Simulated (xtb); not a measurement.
# GaH2ClO2 (SMILES [OH][Ga]([OH])[Cl]): GFN2-xTB

Aim: a structure relaxation of GaH2ClO2. 

Program for the calculation: xtb 6.7.1 later snapshot.

4 further runs of the same task are left out: 4 set aside as unsound or not needed.

### Step 1. The molecule

GaH2ClO2 has 6 atoms, charge 0, and is taken as a singlet. As SMILES, `[OH][Ga]([OH])[Cl]`. All atoms were displaced at random from a relaxed shape. The run starts from this shape.

Bond lengths: O1–Ga2 1.842 Å, Ga2–O3 1.846 Å, Ga2–Cl4 2.090 Å, O1–H5 1.077 Å, O3–H6 1.066 Å. Angles: O1–Ga2–O3 115.9°, O1–Ga2–Cl4 124.0°, O3–Ga2–Cl4 120.1°, Ga2–O1–H5 105.9°, Ga2–O3–H6 115.1°.

### Step 2. A geometry optimisation at GFN2-xTB

The input, detailed.inp:

```
$chrg 0
$spin 0
$end
```

The input, start.xyz:

```xyz
6
ClGaH2O2
O     -0.26994000     1.46889000    -0.29958000
Ga    -0.13262000    -0.36310000    -0.16964000
O      1.03449000    -0.99402000     1.11403000
Cl    -1.20213000    -1.70275000    -1.36483000
H     -1.08381000     1.65694000    -0.98011000
H      1.65113000    -0.25279000     1.56796000
```

Launch:

```
$ xtb start.xyz --gfn 2 --input detailed.inp -o extreme -P 1 > run.log 2> xtb.err
```

The program printed:

```text
* xtb version 6.7.1
[...]
          :  # basis functions                  30          :
[...]
          :  # electrons                        24          :
[...]
          :  Hamiltonian                  GFN2-xTB          :
[...]
          :  net charge                          0          :
          :  unpaired electrons                  0          :
[...]
   *** convergence criteria satisfied after 14 iterations ***
[...]
   *** GEOMETRY OPTIMIZATION CONVERGED AFTER 14 ITERATIONS ***
[...]
   *** convergence criteria satisfied after 3 iterations ***
[...]
         ::                     SUMMARY                     ::
         :::::::::::::::::::::::::::::::::::::::::::::::::::::
         :: total energy             -15.027046004020 Eh    ::
         :: gradient norm              0.000015133480 Eh/a0 ::
         :: HOMO-LUMO gap              4.361112995595 eV    ::
         ::.................................................::
         :: SCC energy               -15.075419150852 Eh    ::
         :: -> isotropic ES            0.067251214996 Eh    ::
         :: -> anisotropic ES         -0.003372406542 Eh    ::
         :: -> anisotropic XC         -0.001072147850 Eh    ::
         :: -> dispersion             -0.002936778127 Eh    ::
         :: repulsion energy           0.048373146832 Eh    ::
         :: add. restraining           0.000000000000 Eh    ::
         :: total charge               0.000000000000 e     ::
         :::::::::::::::::::::::::::::::::::::::::::::::::::::
[...]
        12        2.0000           -0.4602247             -12.5234 (HOMO)
        13                         -0.2999567              -8.1622 (LUMO)
[...]
     #   Z          covCN         q      C6AA      α(0)
     1   8          1.563    -0.418    21.262     6.222
     2  31          2.324     0.128   215.480    32.919
     3   8          1.563    -0.396    20.829     6.158
     4  17          0.793    -0.002    99.125    15.230
     5   1          0.809     0.335     0.625     1.242
     6   1          0.818     0.353     0.580     1.195
[...]
     #   Z sym  total        # sym  WBO       # sym  WBO       # sym  WBO
 ---------------------------------------------------------------------------
     1   8      2.307 --     2      1.214     5      0.850     4      0.150
     2  31      3.831 --     4      1.289     3      1.265     1      1.214
     3   8      2.331 --     2      1.265     6      0.834     4      0.131
     4  17      1.577 --     2      1.289     1      0.150     3      0.131
     5   1      0.888 --     1      0.850
     6   1      0.876 --     3      0.834
 ---------------------------------------------------------------------------
[...]
molecular dipole:
                 x           y           z       tot (Debye)
 q only:       -0.161       0.497      -0.141
   full:       -0.182       0.549      -0.161       1.527
molecular quadrupole (traceless):
[...]
          | TOTAL ENERGY              -15.027046004020 Eh   |
          | GRADIENT NORM               0.000015133480 Eh/α |
          | HOMO-LUMO GAP               4.361112995595 eV   |
           -------------------------------------------------
[...]
```

Standard error:

```text
normal termination of xtb
```

Wall time 0.067 s (1 thread of Arm Neoverse V1, shared host).

Step by step:

```
step  energy from the first frame kept (eV)
   0                                 0.0000
   1                                -0.4350
   2                                -0.5235
   3                                -0.5757
   4                                -0.5846
   5                                -0.5879
   6                                -0.5887
   7                                -0.5894
   8                                -0.5896
   9                                -0.5898
  10                                -0.5898
  11                                -0.5898
  12                                -0.5898
  13                                -0.5898
```

After the run. Bond lengths: O1–Ga2 1.752 Å, Ga2–O3 1.739 Å, Ga2–Cl4 2.074 Å, O1–H5 0.956 Å, O3–H6 0.960 Å. Angles: O1–Ga2–O3 114.4°, O1–Ga2–Cl4 122.1°, O3–Ga2–Cl4 123.4°, Ga2–O1–H5 122.4°, Ga2–O3–H6 115.4°.

### Step 3. Summary of results

At GFN2-xTB:

| quantity | value |
| --- | --- |
| total energy at the end | -15.02705 Eh |
| dipole moment | 1.53 D |
| HOMO energy | -12.52 eV |
| LUMO energy | -8.16 eV |
| HOMO–LUMO gap | 4.36 eV |
| dispersion energy | -7.71 kJ/mol |
| mean polarisability (D4 model) | 63.0 bohr³ |

In words: At the final geometry: Bond lengths: O1–Ga2 1.752 Å, Ga2–O3 1.739 Å, Ga2–Cl4 2.074 Å, O1–H5 0.956 Å, O3–H6 0.960 Å. Angles: O1–Ga2–O3 114.4°, O1–Ga2–Cl4 122.1°, O3–Ga2–Cl4 123.4°, Ga2–O1–H5 122.4°, Ga2–O3–H6 115.4°. The optimisation took 14 steps and changed the energy by -0.590 eV. Mulliken charges run from -0.42 on O1 to +0.35 on H6.
